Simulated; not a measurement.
# C2H8Si2: the cost of one run

Program: an electronic-structure code. Level of theory: RKS B3LYP-D4/6-31G*. These are calculated values, not measurements.

**1. The starting structure**

Bond lengths: C1–C2 1.436 Å, C2–Si3 1.795 Å, C2–Si4 1.842 Å, Si3–Si4 2.202 Å, C1–H5 1.097 Å, C1–H6 1.135 Å, C1–H7 1.136 Å, C2–H8 1.050 Å, Si3–H9 1.543 Å, Si3–H10 1.489 Å, Si4–H11 1.457 Å, Si4–H12 1.522 Å. Angles (14 of 24 angles, heavy atoms first): C1–C2–Si3 118.0°, C1–C2–Si4 118.5°, Si3–C2–Si4 74.5°, C2–Si3–Si4 53.7°, C2–Si4–Si3 51.8°, C1–C2–H8 111.7°, Si3–C2–H8 112.8°, Si4–C2–H8 116.7°, C2–C1–H5 118.9°, C2–C1–H6 112.1°, C2–C1–H7 111.3°, C2–Si3–H9 113.1°, C2–Si3–H10 114.6°, Si4–Si3–H9 121.1°.

As a file:

```xyz
12

C    -0.7679    1.0407   -0.6051
C    -0.3969    0.0186    0.3333
Si    1.3140   -0.0499    0.8719
Si    0.2602   -1.5746   -0.3175
H    -0.1260    1.2168   -1.4775
H    -1.8053    0.8712   -1.0325
H    -0.8759    2.0501   -0.0945
H    -1.0775   -0.0424    1.1304
H     1.4619   -0.1935    2.4009
H     2.2164    0.9212    0.1932
H     0.3037   -1.5911   -1.7734
H    -0.4298   -2.7224    0.4046
```

**2. Relaxing the start**

File input.yaml:

```yaml
crystal:
  periodic: [false, false, false]
  atoms:
    - { symbol: C, position_ang: [-0.7679, 1.0407, -0.6051] }
    - { symbol: C, position_ang: [-0.3969, 0.0186, 0.3333] }
    - { symbol: Si, position_ang: [1.314, -0.0499, 0.8719] }
    - { symbol: Si, position_ang: [0.2602, -1.5746, -0.3175] }
    - { symbol: H, position_ang: [-0.126, 1.2168, -1.4775] }
    - { symbol: H, position_ang: [-1.8053, 0.8712, -1.0325] }
    - { symbol: H, position_ang: [-0.8759, 2.0501, -0.0945] }
    - { symbol: H, position_ang: [-1.0775, -0.0424, 1.1304] }
    - { symbol: H, position_ang: [1.4619, -0.1935, 2.4009] }
    - { symbol: H, position_ang: [2.2164, 0.9212, 0.1932] }
    - { symbol: H, position_ang: [0.3037, -1.5911, -1.7734] }
    - { symbol: H, position_ang: [-0.4298, -2.7224, 0.4046] }
basis:
  gaussian: { orbitals: "6-31G*" }
hamiltonian:
  xc: b3lyp
  dispersion: d4
relax:
  f_tol: 0.02
  max_steps: 40
scf:
  lower_state_search: "off"
output:
  orbitals: {}
```

Run with:

```bash
dft run input.yaml --threads 1 --pin off --max-ram 2048MiB --backend cpu --events-out ev --progress --plain --runs-dir out
```

Q: Estimate wall time and peak memory on 1 thread of Arm Neoverse V1, shared host.

About 18 s, with a peak of 0.15 GiB.
